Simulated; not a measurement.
# Ba3AlTe2: one candidate of a structure search, part 2 of 2

The task: take a trial cell of Ba3AlTe2 to zero force and stress.

DFT PBE, scalar-relativistic, plane waves, PAW. Earlier steps stand in the parts before.

**4. Coarse relaxation, continued**

The end of the coarse run is made exact in the group found at a tolerance of 0.06 Å and reduced to its primitive cell.

Input file input.yaml:

```yaml
crystal:
  lattice:
    - [6.0787389897, 0.0, 0.0]
    - [-3.0393694948, 5.264342388, 0.0]
    - [0.0, 0.0, 7.0654044086]
  atoms:
    - { symbol: Ba, position: [0.0, 0.0, 0.0] }
    - { symbol: Ba, position: [0.6666666667, 0.3333333333, 0.3146905364] }
    - { symbol: Ba, position: [0.3333333333, 0.6666666667, 0.6853094636] }
    - { symbol: Al, position: [0.0, 0.0, 0.5] }
    - { symbol: Te, position: [0.6666666667, 0.3333333333, 0.8079915275] }
    - { symbol: Te, position: [0.3333333333, 0.6666666667, 0.1920084725] }
basis:
  ecutwfc: 420
kpoints:
  mp_grid: { grid: [3, 3, 4] }
hamiltonian:
  xc: pbe
scf:
  occupations: { method: gaussian, width: 0.1 }
  lower_state_search: "off"
output:
  forces: true
  stress: true
  eigenvalues: true
relax:
  adjacent_minimum: "off"
  f_tol: 0.04
  max_steps: 70
  cell: { stress_tol: 0.4 }
```

On the command line:

```console
$ dft run input.yaml --threads 1 --pin off --max-ram 2560MiB --backend cpu --events-out ev --progress --plain --runs-dir out
```

Output (excerpt; [...] marks lines left out):

```text
[...]
relax step   3: F+E_penalty+E_count = -32351.60643093 eV  Δ(F+E_penalty+E_count) = -1.203e-5 eV  max|allowed force component| = 1.202e-2 eV/Å  Δτ_max = 0.0000 Å  P = -0.028 GPa  Ω = 226.052 Å³  stress off target by 1.60e-1 GPa  SCF on the basis re-selected at this cell (its energy is not [...]
SCF converged after 4 iterations
Free energy (F): -32351.606431 eV
[...]
E sigma→0 (E₀):  -32351.581487 eV
Entropy (-TS):   -0.049889 eV (-8.315 meV/atom)
Fermi energy:    8.513996 eV
[...]
--- Forces (eV/Å), atoms counted from 1 ---
  atom   1  Ba     0.00000000    -0.00000000     0.00000000
  atom   2  Ba    -0.00000000     0.00000000     0.01201520
  atom   3  Ba     0.00000000    -0.00000000    -0.01201520
  atom   4  Al     0.00000000     0.00000000     0.00000000
  atom   5  Te    -0.00000000     0.00000000     0.00246835
[...]
--- Relaxed structure (2 steps of the walk, 2 accepted, 1 SCFs on fresh bases) ---
  F+E_penalty+E_count = -32351.60643093 eV   max|allowed force component| = 1.202e-2 eV/Å   (the final SCF, on the basis selected at the relaxed cell)
  cell:  # Å, volume = 226.0516 Å³
    - [6.065180978068785, -2.88032469424617e-11, 3.982386732438603e-19]
    - [-3.032590489009449, 5.2526008055721185, -3.9823867324167735e-19]
    - [4.628784493604441e-19, -2.6724299734033005e-19, 7.095605743035569]
  atoms:
    - { symbol: Ba, position: [6.031739806089827e-35, -6.097405912963681e-36, 8.184119764681855e-20] }
    - { symbol: Ba, position: [0.6666666666666667, 0.33333333333333326, 0.31633847515294733] }
    - { symbol: Ba, position: [0.33333333333333337, 0.6666666666666665, 0.6836615248470526] }
    - { symbol: Al, position: [-8.726870060504662e-35, -1.504632769052528e-35, 0.5] }
    - { symbol: Te, position: [0.6666666666666667, 0.33333333333333326, 0.8116664843568854] }
    - { symbol: Te, position: [0.33333333333333337, 0.6666666666666665, 0.18833351564311462] }
```

Run time: 20 s. Hardware: 1 thread of Arm Neoverse V2, shared host; peak memory 0.49 GiB.

**5. Final relaxation**

The end of the coarse run is made exact in the group found at a tolerance of 0.06 Å and reduced to its primitive cell.

Input file input.yaml:

```yaml
crystal:
  lattice:
    - [6.0651809781, 0.0, 0.0]
    - [-3.032590489, 5.2526008056, 0.0]
    - [0.0, 0.0, 7.095605743]
  atoms:
    - { symbol: Ba, position: [0.0, 0.0, 0.0] }
    - { symbol: Ba, position: [0.6666666667, 0.3333333333, 0.3163384752] }
    - { symbol: Ba, position: [0.3333333333, 0.6666666667, 0.6836615248] }
    - { symbol: Al, position: [0.0, 0.0, 0.5] }
    - { symbol: Te, position: [0.6666666667, 0.3333333333, 0.8116664844] }
    - { symbol: Te, position: [0.3333333333, 0.6666666667, 0.1883335156] }
basis:
  ecutwfc: 420
kpoints:
  mp_grid: { grid: [6, 6, 6] }
hamiltonian:
  xc: pbe
scf:
  occupations: { method: gaussian, width: 0.1 }
output:
  forces: true
  stress: true
  eigenvalues: true
  write_density: true
  write_potential: true
  elf: true
  volumetric_format: npy
relax:
  adjacent_minimum: "off"
  f_tol: 0.01
  max_steps: 80
  cell: { stress_tol: 0.05 }
```

On the command line:

```console
$ dft run input.yaml --threads 1 --pin off --max-ram 2560MiB --backend cpu --events-out ev --progress --plain --runs-dir out
```

Output (excerpt; [...] marks lines left out):

```text
Warning: RAYON_NUM_THREADS=1 ignored (pool sized by the plan → 1); use --threads N
[...]
[... 5 set-up lines as earlier in the session ...]
[...]
Crystal: 6 atoms, lattice volume = 226.052 Å³
Basis set: ecut = 420 eV, 4445 PW (Γ), exchange–correlation on 90×90×96 points (8 copies of the dense FFT grid, shifted against one another)
Bands: 39, of which v1, the nominal top of the filled ones, is band 33 counted from 1 (32 counted from 0)
[... 1 set-up line as earlier in the session ...]
Space group: P-3m1 (ITA 164), of the structure as read, at distance tolerance 6.1e-5 Å
k-points: 34 of 216
[...]
--- Relaxed structure (3 steps of the walk, 3 accepted, 1 SCFs on fresh bases) ---
  F+E_penalty+E_count = -32351.58980124 eV   max|allowed force component| = 6.616e-3 eV/Å   (the final SCF, on the basis selected at the relaxed cell)
  cell:  # Å, volume = 225.2753 Å³
    - [6.041404144053265, -2.8754403968276742e-11, 1.1338086636441828e-19]
    - [-3.020702072001731, 5.232009463293087, -5.669043318174223e-20]
    - [1.3264335053239107e-19, -1.3460008484808617e-33, 7.12700630244046]
  atoms:
    - { symbol: Ba, position: [1.5037526943158548e-35, 6.3656624591331654e-37, 2.0373213352129444e-20] }
    - { symbol: Ba, position: [0.6666666666666667, 0.3333333333333333, 0.3190079795525862] }
    - { symbol: Ba, position: [0.3333333333333333, 0.6666666666666666, 0.6809920204474142] }
    - { symbol: Al, position: [3.009265538105056e-36, -3.182831229118077e-36, 0.5000000000000001] }
    - { symbol: Te, position: [0.6666666666666667, 0.3333333333333333, 0.8149837042063094] }
    - { symbol: Te, position: [0.3333333333333333, 0.6666666666666666, 0.18501629579369086] }
```

It took 90 s on 1 thread of Arm Neoverse V2, shared host; peak memory 0.6 GiB.

Step by step:

```
step  E - E(step 1) (eV/cell)  largest force component (eV/Å)  pressure (GPa)  volume (Å³)
   1                   0.0000                          0.0406           -0.06       226.05
   2                  -0.0016                          0.0072           -0.02       225.59
   3                  -0.0023                          0.0066           -0.01       225.28
   4                  -0.0022                          0.0066           -0.01       225.28
```

Step 1 is the start. Step 4 repeats the geometry before it on a plane-wave basis chosen anew for that cell, so its energy need not be comparable with the rows above.

|  | before | after | change |
| --- | --- | --- | --- |
| a (Å) | 6.065 | 6.041 | -0.4 % |
| b (Å) | 6.065 | 6.041 | -0.4 % |
| c (Å) | 7.096 | 7.127 | +0.4 % |
| volume (Å³/atom) | 37.68 | 37.55 | -0.3 % |
| shortest distance (Å) | 3.515 | 3.535 | +0.6 % |
| space group (0.01 Å) | P-3m1 | P-3m1 | same |

The run keeps the 12 symmetry operations of the start, so it could not have lowered the symmetry.

Density in a lattice plane of the grid's cell (edges 6.04 and 7.13 Å, at 0.000 of the third edge), which holds Ba and Al.

Values in e/Å³, 12 rows by 10 columns:
```
1.35 1.15 0.21 0.05 0.06 0.07 0.06 0.05 0.21 1.15
0.41 0.23 0.07 0.05 0.08 0.10 0.08 0.05 0.07 0.23
0.11 0.08 0.05 0.05 0.08 0.11 0.08 0.05 0.05 0.08
0.17 0.14 0.08 0.05 0.06 0.08 0.06 0.05 0.08 0.14
0.14 0.19 0.12 0.06 0.04 0.04 0.04 0.06 0.12 0.19
0.07 0.14 0.15 0.06 0.03 0.03 0.03 0.06 0.15 0.14
0.14 0.19 0.12 0.06 0.04 0.04 0.04 0.06 0.12 0.19
0.17 0.14 0.08 0.05 0.06 0.08 0.06 0.05 0.08 0.14
0.11 0.08 0.05 0.05 0.08 0.11 0.08 0.05 0.05 0.08
0.41 0.23 0.07 0.05 0.08 0.10 0.08 0.05 0.07 0.23
1.35 1.15 0.21 0.05 0.06 0.07 0.06 0.05 0.21 1.15
0.19 1.35 0.37 0.05 0.05 0.06 0.05 0.05 0.37 1.35
```
Columns run along the first of these edges and rows up along the second, over one cell in 10 and 12 even steps from the bottom left corner. Atoms in the plane (fractional): Ba at (0.00, 0.00), Al at (0.00, 0.50).

ELF in the same plane.

Ten even steps from ' ' (0.02) to '@' (0.87):
```
..==@@@@**..  ....::::::....  ..**@@@@==
@@@@@@%%--    ..::------::..    --%%@@@@
%%%%**--    ..::--======--::..    --**%%
----..      ..::::------::::..      ..--
::::::::..........................::::::
######++==::....  ............::==++####
@@@@@@%%**--..              ..--**%%@@@@
++##%%@@%%++::              ::++%%@@%%##
::..++%%%%##--..          ..--##%%%%++..
@@==--%%@@##==..          ..==##@@%%--==
::..++%%%%##--..          ..--##%%%%++..
++##%%@@%%++::              ::++%%@@%%##
@@@@@@%%**--..              ..--**%%@@@@
######++==::............  ....::==++####
::::::::..........................::::::
----..      ..::::------::::..      ..--
%%%%**--    ..::--======--::..    --**%%
@@@@@@%%--    ..::------::..    --%%@@@@
..==@@@@**..  ....::::::....  ..**@@@@==
    %%@@##..    ..........    ..##@@%%  
```
Columns run along the first of these edges and rows up along the second, over one cell in 20 and 20 even steps from the bottom left corner. Atoms in the plane (fractional): Ba at (0.00, 0.00), Al at (0.00, 0.50).

Both are smooth fields of the valence electrons: close to the nuclei they are not physical.

Outside the cores ELF peaks at 0.84 in the shell around Al, 1.0 Å from Al; 0.73 beside Te, off the lines to its neighbours, 1.4 Å from Te.

**6. Outcome**

What follows sums up all 2 parts. Changes of volume or cell count from the first structure of part 1.

| quantity | value |
| --- | --- |
| symmetry at the end (tolerance 0.05 Å) | space group P-3m1 (No. 164) |
| conventional cell | a = 6.041 Å, b = 6.041 Å, c = 7.127 Å, α = 90.00°, β = 90.00°, γ = 120.00° |
| volume | 37.55 Å³/atom |
| energy over the elements | -0.92 eV/atom |
| gap on the mesh | none (metal) |

The space group P-3m1 (No. 164) is kept, and the volume per atom shrinks by 41.4 % from the first guess. A negative formation energy is needed for stability but isn't enough; other structures and compounds were not set against it here. No finished test with a distortion of lower symmetry is shown, so the end may be a saddle point. Spin-orbit coupling is left out for Te.
